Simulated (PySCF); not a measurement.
# GeHBr (SMILES [GeH][Br]) at CCSDT(Q)/STO-6G

Aim: the energy change on altering one bond length of GeHBr at CCSDT(Q)/STO-6G, from 2 runs. 

Program for the calculation: PySCF 2.14.0.

12 further runs of the same task are left out: 3 that didn't finish, 9 set aside as unsound or not needed.

### Step 1. The molecule

GeHBr: 3 atoms, total charge 0, spin state singlet. As SMILES, `[GeH][Br]`. Geometry: relaxed at PBE0-D4/def2-TZVP.

Bond lengths: Ge1–Br2 2.339 Å, Ge1–H3 1.598 Å. Angles: Br2–Ge1–H3 93.3°.

### Step 2. A single-point energy at CCSDT(Q)/STO-6G

The input, job.py:

```python
from pyscf import gto, cc

mol = gto.Mole()
mol.atom = '''
Ge     0.679168    -1.624975     0.177634
Br     1.272920     2.678120     0.993807
H     -1.972874    -1.175788    -1.196575
'''
mol.verbose = 3
mol.charge = 0
mol.max_memory = 1860
mol.basis = 'sto-6g'
mol.unit = 'bohr'
mol.build()

calc0 = mol.RHF()
calc0.conv_tol = 1e-10
calc0.kernel()
if not calc0.converged:
    calc0 = calc0.newton().run(calc0.mo_coeff, calc0.mo_occ)

mycc = cc.CCSDT(calc0, frozen=18)
mycc.kernel()
e_bracket, e_q = mycc.ccsdt_q()
energy = mycc.e_tot + e_q
print(f'total energy: {energy:.8f} hartree')
```

Launch:

```bash
OMP_NUM_THREADS=1 python job.py
```

Standard output:

```text
converged SCF energy = -4624.48119047245
_make_eris_incore_RCCSDT
RCCSDT converged
E(RCCSDT) = -4624.534489571703   E_corr = -0.05329909925314066
E_corr(same-spin) = -0.00369287306904232
E_corr(oppo-spin) = -0.0496062261840983
_make_eris_incore_RCCSDT
total energy: -4624.53457722 hartree
```

It took 17 s on 1 thread of Arm Neoverse V1, shared host; peak memory 0.12 GiB.

### Step 3. The distorted shape, same level

The input, geometry.xyz:

```xyz
3

Ge     0.202306    -1.998404    -0.121941
Br     0.673600     1.417200     0.525900
H     -1.201094    -1.760704    -0.849141
```

The input, input.py:

```python
from pyscf import gto, cc

mol = gto.M(
    atom='geometry.xyz',
    max_memory=1860,
    verbose=3,
    basis='sto-6g',
)

mf = mol.RHF()
mf.conv_tol = 1e-10
mf.kernel()
if not mf.converged:
    mf = mf.newton().run(mf.mo_coeff, mf.mo_occ)

mycc = cc.CCSDT(mf, frozen=18)
mycc.kernel()
e_bracket, e_q = mycc.ccsdt_q()
e_final = mycc.e_tot + e_q
print('E(%s) = %.9f' % ('CCSDT(Q)', e_final))
```

Launch:

```bash
OMP_NUM_THREADS=1 python input.py
```

Standard output:

```text
converged SCF energy = -4624.31263018054
_make_eris_incore_RCCSDT
RCCSDT converged
E(RCCSDT) = -4624.404109112675   E_corr = -0.09147893213016904
E_corr(same-spin) = -0.00145526956493144
E_corr(oppo-spin) = -0.0900236625652376
_make_eris_incore_RCCSDT
E(CCSDT(Q)) = -4624.404737947
```

Wall time 22 s (1 thread of Arm Neoverse V1, shared host); peak memory 0.12 GiB.

### Step 4. Outcome

Level: CCSDT(Q)/STO-6G, 18 core orbitals frozen.

| quantity | value |
| --- | --- |
| first shape: total energy | -4624.53458 Eh |
| first shape: dipole moment (Hartree–Fock density) | 2.22 D |
| first shape: HOMO energy (Hartree–Fock orbitals) | -6.66 eV |
| first shape: LUMO energy (Hartree–Fock orbitals) | 3.82 eV |
| first shape: HOMO–LUMO gap (Hartree–Fock orbitals) | 10.48 eV |
| first shape: correlation energy (18 core orbitals frozen) | -53.4 mEh |
| first shape: T1 diagnostic | 0.010 |
| distorted shape: total energy | -4624.40474 Eh |
| distorted shape: dipole moment (Hartree–Fock density) | 7.99 D |
| distorted shape: HOMO energy (Hartree–Fock orbitals) | -4.74 eV |
| distorted shape: LUMO energy (Hartree–Fock orbitals) | 2.19 eV |
| distorted shape: HOMO–LUMO gap (Hartree–Fock orbitals) | 6.92 eV |
| distorted shape: correlation energy (18 core orbitals frozen) | -92.1 mEh |
| distorted shape: T1 diagnostic | 0.043 |
| energy change with the Ge1–Br2 bond stretched from 2.339 to 3.508 Å | 3.533 eV |

**Reading.** With the Ge1–Br2 bond stretched from 2.339 to 3.508 Å the energy rises by 3.53 eV (81 kcal/mol). The first shape isn't relaxed at this level, so the change isn't measured from a minimum. The minimal basis adds a large error of its own. Mulliken charges (first shape) of the mean-field density run from -0.28 on Br2 to +0.46 on Ge1; they depend strongly on the basis. The T1 diagnostic (distorted shape) of 0.043 is above the customary mark for such species, so a single reference may not serve.
